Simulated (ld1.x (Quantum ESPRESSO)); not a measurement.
**Oxygen: generating and testing a TM potential**

Do these settings give a usable potential? It is generated, then checked for transferability, scattering, ghosts and hardness.

Method: ld1.x (Quantum ESPRESSO) 7.5, PBEsol, scalar-relativistic.

## Step 1: Settings

Typed settings, in words:

- element: oxygen (O, Z = 8)
- type: norm-conserving Troullier–Martins (Kleinman–Bylander form)
- frozen core: [He]
- valence charge: 6
- reference configuration: 2s2 2p3 (charge +1)
- partial waves: 2p (bound): rc 1.55 bohr; 3d channel at 0.2 Ry: rc 1.45 bohr; 2s (bound): rc 0.90 bohr
- local potential: the s channel
- core correction: not asked for

The nodes and maxima of the atom's own shells, from an earlier all-electron run, set the scale for the radii.

All-electron outer shells of the reference configuration (PBEsol, scalar-relativistic, ld1.x):

```csv
shell,level (eV),outermost node (bohr),outermost maximum (bohr)
1s,-531.61,–,0.13
2s,-39.48,0.28,0.86
2p,-24.36,–,0.79
3d,-1.78,–,6.41
```

## Step 2: Generation

O.in reads:

```
 &input
   title='O', zed=8., rel=1, dft='PBESOL', iswitch=3,
   config='[He] 2s2 2p3 3d-2',
   nld=3, rlderiv=1.70, eminld=-5.0, emaxld=5.0, deld=0.02
 /
 &inputp
   pseudotype=2, tm=.true., lloc=0,
   nlcc=.false.,
   file_pseudopw='O.UPF', file_wfcaegen='ae.wfc', file_wfcncgen='nc.wfc', file_beta='beta', file_chi='chi'
 /
3
2P  2  1   3.00   0.00  1.55  1.55  0.0
3D  3  2  -2.00   0.20  1.45  1.45  0.0
2S  1  0   2.00   0.00  0.90  0.90  0.0
 &test
   configts(1)='2s2 2p3'
 /
```

On the command line:

```console
ld1.x < O.in > O.out
```

What the program wrote to O.out (without the banner and most projector matrices):

```text
     Program LD1 v.7.5
     --------------------------- All-electron run ----------------------------

     O
     scalar relativistic calculation

     atomic number is  8.00
     dft =PBESOL   lsd =0 sic =0 latt =0  beta=0.20 tr2=1.0E-14
     Exchange-correlation= PBESOL
                           (   1   4  10   8   0   0   0)
     mesh =1095 r(mesh) =  99.04343 a.u. xmin = -7.00 dx = 0.01250
     1 Ry =  13.60569312 eV, c = 137.03599908

     n l     nl                  e(Ry)          e(Ha)          e(eV)
     1 0     1S 1( 2.00)       -39.0727       -19.5363      -531.6111
     2 0     2S 1( 2.00)        -2.9020        -1.4510       -39.4834
     2 1     2P 1( 3.00)        -1.7906        -0.8953       -24.3621

     final scf error:  4.1E-16 reached in  17 iterations

     Etot =    -148.295550 Ry,     -74.147775 Ha,   -2017.663746 eV

     Ekin =     148.078102 Ry,      74.039051 Ha,    2014.705218 eV
     Encl =    -344.714918 Ry,    -172.357459 Ha,   -4690.085390 eV
     Eh   =      63.479311 Ry,      31.739656 Ha,     863.680025 eV
     Exc  =     -15.138045 Ry,      -7.569023 Ha,    -205.963598 eV

     normalization and overlap integrals

     s(1S/1S) =  1.000000  <r> =   0.1999  <r2> =    0.0540  r(max) =   0.1298
     s(2S/2S) =  1.000000  <r> =   1.0867  <r2> =    1.4181  r(max) =   0.8569
     s(2P/2P) =  1.000000  <r> =   1.1100  <r2> =    1.5729  r(max) =   0.7851

     ------------------------ End of All-electron run ------------------------

     --------------------- Generating NC pseudopotential ---------------------

      Generating local pot.: lloc=0, matching radius rcloc =   0.9000

      Wfc   2P  rcut= 1.561  Using Troullier-Martins method

      Wfc   3D  rcut= 1.449  Using Troullier-Martins method

     ------------------- End of pseudopotential generation -------------------

     [... the all-electron block is printed once more ...]


     Computing logarithmic derivative in   1.69355
     Computing logarithmic derivative in   1.69355
     Computing the partial wave expansion
       no projector for channel:   0
     R is outside the sphere for l=    1 j= 0.00
     R is outside the sphere for l=    2 j= 0.00

     ---------------------- Testing the pseudopotential ----------------------

     O
     scalar relativistic calculation

     atomic number is  8.00   valence charge is  6.00
     dft =PBESOL   lsd =0 sic =0 latt =0  beta=0.20 tr2=1.0E-14
     mesh =1095 r(mesh) =  99.04343 xmin = -7.00 dx = 0.01250

     n l     nl             e AE (Ry)        e PS (Ry)    De AE-PS (Ry)
     1 0     2S   1( 2.00)       -2.90197       -2.90202        0.00004
     2 1     2P   1( 3.00)       -1.79058       -1.79059        0.00000

     eps = 9.7E-15  iter = 15

     Etot =    -148.295550 Ry,     -74.147775 Ha,   -2017.663746 eV
     Etotps =   -30.051855 Ry,     -15.025927 Ha,    -408.876317 eV

     Ekin =      18.805187 Ry,       9.402593 Ha,     255.857598 eV
     Encl =     -57.194124 Ry,     -28.597062 Ha,    -778.165702 eV
     Ehrt =      20.519501 Ry,      10.259750 Ha,     279.182033 eV
     Ecxc =      -5.448605 Ry,      -2.724303 Ha,     -74.132051 eV
     Epseu=      -6.733813 Ry,      -3.366907 Ha,     -91.618195 eV

     ---------------------- End of pseudopotential test ----------------------
```

Run time: 1.3 s. Hardware: 1 thread, shared host. (Generation and the later configuration tests together.)

Partial waves on a coarse radial grid (AE all-electron, PS pseudo):

| r (bohr) | 2p AE | 2p PS | 2s AE | 2s PS |
| --- | --- | --- | --- | --- |
| 0.078 | 0.0751 | 0.0275 | -0.4230 | 0.0831 |
| 0.155 | 0.2241 | 0.1052 | -0.3764 | 0.1693 |
| 0.232 | 0.3861 | 0.2238 | -0.1527 | 0.2636 |
| 0.310 | 0.5356 | 0.3712 | 0.1188 | 0.3710 |
| 0.388 | 0.6597 | 0.5283 | 0.3732 | 0.4913 |
| 0.465 | 0.7552 | 0.6753 | 0.5832 | 0.6188 |
| 0.542 | 0.8250 | 0.7996 | 0.7457 | 0.7446 |
| 0.620 | 0.8716 | 0.8926 | 0.8632 | 0.8551 |
| 0.698 | 0.8973 | 0.9488 | 0.9386 | 0.9346 |
| 0.775 | 0.9058 | 0.9702 | 0.9786 | 0.9779 |
| 0.852 | 0.9009 | 0.9640 | 0.9912 | 0.9912 |
| 0.930 | 0.8852 | 0.9376 | 0.9823 | 0.9823 |
| 1.008 | 0.8614 | 0.8991 | 0.9571 | 0.9571 |
| 1.085 | 0.8319 | 0.8556 | 0.9208 | 0.9208 |
| 1.162 | 0.7983 | 0.8109 | 0.8766 | 0.8766 |
| 1.240 | 0.7614 | 0.7668 | 0.8268 | 0.8268 |
| 1.318 | 0.7229 | 0.7245 | 0.7741 | 0.7741 |
| 1.395 | 0.6840 | 0.6843 | 0.7210 | 0.7210 |
| 1.472 | 0.6450 | 0.6450 | 0.6682 | 0.6682 |
| 1.550 | 0.6059 | 0.6059 | 0.6158 | 0.6158 |
| 1.628 | 0.5676 | 0.5676 | 0.5654 | 0.5654 |
| 1.705 | 0.5310 | 0.5310 | 0.5179 | 0.5179 |
| 1.782 | 0.4957 | 0.4957 | 0.4730 | 0.4730 |
| 1.860 | 0.4614 | 0.4614 | 0.4303 | 0.4303 |
| 1.938 | 0.4289 | 0.4289 | 0.3907 | 0.3907 |
| 2.015 | 0.3984 | 0.3984 | 0.3543 | 0.3543 |

## Step 3: Testing the new file in other configurations

O.test.in reads:

```
 &input
   title='O', zed=8., rel=1, dft='PBESOL', iswitch=2,
   config='[He] 2s2 2p3 3d-2'
 /
 &test
   file_pseudo='O.UPF', nconf=8,
   configts(1)='2s2 2p3',
   configts(2)='2s2 2p4',
   configts(3)='2s2 2p2',
   configts(4)='2s2 2p1',
   configts(5)='2s2 2p3.5',
   configts(6)='2s0 2p6',
   configts(7)='2s2 2p0',
   configts(8)='2s2 2p4.3'
 /
```

On the command line:

```console
ld1.x < O.test.in > O.test.out
```

O.test.out, the pseudopotential blocks:

```text
     ---------------------- Testing the pseudopotential ----------------------

     O
     scalar relativistic calculation

     atomic number is  8.00   valence charge is  6.00
     dft =PBESOL   lsd =0 sic =0 latt =0  beta=0.20 tr2=1.0E-14
     mesh =1095 r(mesh) =  99.04343 xmin = -7.00 dx = 0.01250

     n l     nl             e AE (Ry)        e PS (Ry)    De AE-PS (Ry)
     1 0     2S   1( 2.00)       -2.90197       -2.90202        0.00004
     2 1     2P   1( 3.00)       -1.79058       -1.79059        0.00000

     eps = 8.6E-15  iter = 15

     Etot =    -148.295550 Ry,     -74.147775 Ha,   -2017.663744 eV
     Etotps =   -30.051855 Ry,     -15.025928 Ha,    -408.876319 eV

     Ekin =      18.805187 Ry,       9.402593 Ha,     255.857597 eV
     Encl =     -57.194124 Ry,     -28.597062 Ha,    -778.165703 eV
     Ehrt =      20.519501 Ry,      10.259751 Ha,     279.182034 eV
     Ecxc =      -5.448605 Ry,      -2.724303 Ha,     -74.132051 eV
     Epseu=      -6.733813 Ry,      -3.366907 Ha,     -91.618196 eV

     ---------------------- End of pseudopotential test ----------------------

     ---------------------- Testing the pseudopotential ----------------------

     O
     [...]
     n l     nl             e AE (Ry)        e PS (Ry)    De AE-PS (Ry)
     1 0     2S   1( 2.00)       -1.74989       -1.74645       -0.00344
     2 1     2P   1( 4.00)       -0.65958       -0.66094        0.00136

     eps = 6.2E-15  iter = 23

     Etot =    -149.497955 Ry,     -74.748978 Ha,   -2034.023303 eV
     Etotps =   -31.255710 Ry,     -15.627855 Ha,    -425.255600 eV
     dEtot_ae =      -1.202405 Ry
     dEtot_ps =      -1.203855 Ry,   Delta E=       0.001450 Ry

     [...]
     ---------------------- End of pseudopotential test ----------------------

     ---------------------- Testing the pseudopotential ----------------------

     O
     [...]
     n l     nl             e AE (Ry)        e PS (Ry)    De AE-PS (Ry)
     1 0     2S   1( 2.00)       -4.27257       -4.26969       -0.00289
     2 1     2P   1( 2.00)       -3.16857       -3.15174       -0.01683  !

     eps = 4.4E-15  iter = 12

     Etot =    -145.834981 Ry,     -72.917491 Ha,   -1984.186004 eV
     Etotps =   -27.597684 Ry,     -13.798842 Ha,    -375.485613 eV
     dEtot_ae =       2.460569 Ry
     dEtot_ps =       2.454172 Ry,   Delta E=       0.006397 Ry

     [...]
     ---------------------- End of pseudopotential test ----------------------

     ---------------------- Testing the pseudopotential ----------------------

     O
     [...]
     n l     nl             e AE (Ry)        e PS (Ry)    De AE-PS (Ry)
     1 0     2S   1( 2.00)       -5.82339       -5.80076       -0.02263  !
     2 1     2P   1( 1.00)       -4.75965       -4.69394       -0.06572  !

     eps = 5.6E-15  iter = 11

     Etot =    -141.887600 Ry,     -70.943800 Ha,   -1930.479141 eV
     Etotps =   -23.687999 Ry,     -11.844000 Ha,    -322.291646 eV
     dEtot_ae =       6.407950 Ry
     dEtot_ps =       6.363856 Ry,   Delta E=       0.044094 Ry

     [...]
     ---------------------- End of pseudopotential test ----------------------

     ---------------------- Testing the pseudopotential ----------------------

     O
     [...]
     n l     nl             e AE (Ry)        e PS (Ry)    De AE-PS (Ry)
     1 0     2S   1( 2.00)       -2.29511       -2.29369       -0.00143
     2 1     2P   1( 3.50)       -1.19118       -1.19292        0.00174

     eps = 3.8E-15  iter = 18

     Etot =    -149.038299 Ry,     -74.519149 Ha,   -2027.769359 eV
     Etotps =   -30.795195 Ry,     -15.397598 Ha,    -418.989979 eV
     dEtot_ae =      -0.742749 Ry
     dEtot_ps =      -0.743340 Ry,   Delta E=       0.000591 Ry

     [...]
     ---------------------- End of pseudopotential test ----------------------

     ---------------------- Testing the pseudopotential ----------------------

     O
     [...]
     n l     nl             e AE (Ry)        e PS (Ry)    De AE-PS (Ry)
     1 0     2S   1( 0.00)       -1.81612       -1.81168       -0.00443
     2 1     2P   1( 6.00)       -0.72008       -0.72410        0.00402

     eps = 1.1E-15  iter =  9

     Etot =    -147.311516 Ry,     -73.655758 Ha,   -2004.275278 eV
     Etotps =   -29.082815 Ry,     -14.541408 Ha,    -395.691861 eV
     dEtot_ae =       0.984034 Ry
     dEtot_ps =       0.969040 Ry,   Delta E=       0.014994 Ry

     [...]
     ---------------------- End of pseudopotential test ----------------------

     ---------------------- Testing the pseudopotential ----------------------

     O
     [...]
     n l     nl             e AE (Ry)        e PS (Ry)    De AE-PS (Ry)
     1 0     2S   1( 2.00)       -7.52500       -7.45152       -0.07348  !
     2 1     2P   1( 0.00)       -6.53515       -6.36826       -0.16689  !

     eps = 8.3E-15  iter = 15

     Etot =    -136.254310 Ry,     -68.127155 Ha,   -1853.834330 eV
     Etotps =   -18.165517 Ry,      -9.082758 Ha,    -247.154444 eV
     dEtot_ae =      12.041240 Ry
     dEtot_ps =      11.886339 Ry,   Delta E=       0.154901 Ry

     [...]
     ---------------------- End of pseudopotential test ----------------------

     ---------------------- Testing the pseudopotential ----------------------

     O
     [...]
     n l     nl             e AE (Ry)        e PS (Ry)    De AE-PS (Ry)
     1 0     2S   1( 2.00)       -1.45769       -1.45312       -0.00457
     2 1     2P   1( 4.30)       -0.37777       -0.37846        0.00069

     eps = 6.0E-15  iter = 23

     Etot =    -149.652787 Ry,     -74.826394 Ha,   -2036.129901 eV
     Etotps =   -31.410864 Ry,     -15.705432 Ha,    -427.366572 eV
     dEtot_ae =      -1.357238 Ry
     dEtot_ps =      -1.359009 Ry,   Delta E=       0.001771 Ry

     [...]
     ---------------------- End of pseudopotential test ----------------------
```

Excitation and ionisation energies from 2s2 2p3, with the error of the potential.

| valence configuration | charge | ΔE all-electron (eV) | error AE − PS (meV) |
| --- | --- | --- | --- |
| 2s2 2p4 | 0 | -16.360 | +20 |
| 2s2 2p2 | +2 | 33.478 | +87 |
| 2s2 2p1 | +3 | 87.185 | +600 |
| 2s2 2p3.5 | +0.5 | -10.106 | +8.0 |
| 2s0 2p6 | 0 | 13.388 | +204 |
| 2s2 2p0 | +4 | 163.829 | +2108 |
| 2s2 2p4.3 | -0.3 | -18.466 | +24 |

## Step 4: Scattering by logarithmic derivatives

Taken from the files of the generation run. The phase is arctan(r·u′/u) with u = r·R, unwrapped, with energies in Ry. A pole is an energy at which the radial function vanishes at the test radius. The pseudo phase is shifted by a multiple of π to meet the all-electron one at the reference energy. Levels narrower than the energy grid can be missing from the poles. The last column is the largest difference on the grid between −1 and +1 Ry.

| channel | radius (bohr) | reference (Ry) | poles AE | poles PS | window around the reference with phases within 0.05 rad (Ry) | largest difference near zero (rad) |
| --- | --- | --- | --- | --- | --- | --- |
| s | 1.69 | -2.90 | -1.91 | -1.91 | below 3.3 | 0.004 |
| p | 1.69 | -1.79 | -0.87 | -0.86 | below 2.2 | 0.014 |
| d | 1.69 | 0.20 | none | none | the whole range | 0.000 |

Phases (rad) along the scan:

| E (Ry) | p AE | p PS | s AE | s PS |
| --- | --- | --- | --- | --- |
| -5.00 | 1.242 | 1.243 | 1.135 | 1.135 |
| -4.48 | 1.206 | 1.207 | 1.026 | 1.026 |
| -3.96 | 1.155 | 1.156 | 0.778 | 0.778 |
| -3.44 | 1.069 | 1.071 | -0.013 | -0.013 |
| -2.92 | 0.897 | 0.900 | -1.075 | -1.075 |
| -2.40 | 0.397 | 0.400 | -1.432 | -1.432 |
| -1.88 | -0.821 | -0.821 | -1.576 | -1.576 |
| -1.36 | -1.384 | -1.383 | -1.658 | -1.659 |
| -0.84 | -1.579 | -1.576 | -1.718 | -1.719 |
| -0.32 | -1.683 | -1.678 | -1.768 | -1.770 |
| 0.20 | -1.758 | -1.751 | -1.817 | -1.819 |
| 0.72 | -1.826 | -1.815 | -1.870 | -1.873 |
| 1.24 | -1.898 | -1.880 | -1.932 | -1.937 |
| 1.76 | -1.986 | -1.956 | -2.011 | -2.019 |
| 2.28 | -2.107 | -2.055 | -2.122 | -2.136 |
| 2.80 | -2.294 | -2.197 | -2.289 | -2.316 |
| 3.32 | -2.614 | -2.421 | -2.562 | -2.614 |
| 3.84 | -3.127 | -2.787 | -2.993 | -3.080 |
| 4.36 | -3.677 | -3.299 | -3.510 | -3.602 |
| 4.88 | -4.043 | -3.766 | -3.909 | -3.975 |

## Step 5: Cutoff and ghost test in a Bessel basis

This step uses the generator's waves and projectors in a separate script. Basis: spherical Bessel functions vanishing at 20 bohr, q² up to the cutoff; potential fixed at the reference.

All-electron valence levels (Ry): 2p -1.7906, 2s -2.9020. The lowest levels of each channel (Ry) by cutoff; the last column sums, over occupied levels, occupation times the distance from the level at 400 Ry. A positive value at high cutoff is not a bound level.

| cutoff (Ry) | p #1 | d #1 | s #1 | f #1 | Σ f·Δε (mRy) |
| --- | --- | --- | --- | --- | --- |
| 8 | -0.8742 | -0.1294 | -2.7075 | -0.0415 | 3138.3 |
| 21 | -1.4164 | -0.1299 | -2.7510 | -0.0415 | 1424.8 |
| 45 | -1.7768 | -0.1300 | -2.8688 | -0.0415 | 107.8 |
| 70 | -1.7902 | -0.1300 | -2.8972 | -0.0415 | 10.9 |
| 80 | -1.7902 | -0.1300 | -2.8978 | -0.0415 | 9.5 |
| 120 | -1.7906 | -0.1300 | -2.8992 | -0.0415 | 5.8 |
| 180 | -1.7906 | -0.1300 | -2.9018 | -0.0415 | 0.4 |
| 230 | -1.7906 | -0.1300 | -2.9019 | -0.0415 | 0.2 |
| 400 | -1.7906 | -0.1300 | -2.9020 | -0.0415 | 0.0 |

The sum stays within 10 mRy from 80 Ry and within 1 mRy from 180 Ry. The sum leaves out empty levels, which can need more. Ghost test: no level below the all-electron spectrum of its channel (p, d, s, f tested).

## Step 6: Summary of results

| quantity | value |
| --- | --- |
| cutoffs for 10 and 1 mRy, occupied levels | 80 Ry and 180 Ry |
| bound ghosts | none found |
| largest test error (AE − PS) | +2108 meV, for 2s2 2p0 |
| largest phase difference near zero energy, channels read | 0.014 rad |

By total energies transferability is poor: the largest error is 2108 meV on 163.8 eV, for 2s2 2p0. That test lies far up in energy; among those under 40 eV, nearer to bonding, the largest error is 204 meV. By its cutoff, 80 Ry for the looser tolerance, it is hard. The slowest occupied level is 2s: taken alone it needs 160 Ry to come within 1 mRy, against 60 Ry for 2p. The Bessel-basis test finds no level below the valence levels. Near zero energy the phases of the channels with partial waves agree within 0.014 rad. These are tests on the free atom; a crystal test is still owed.
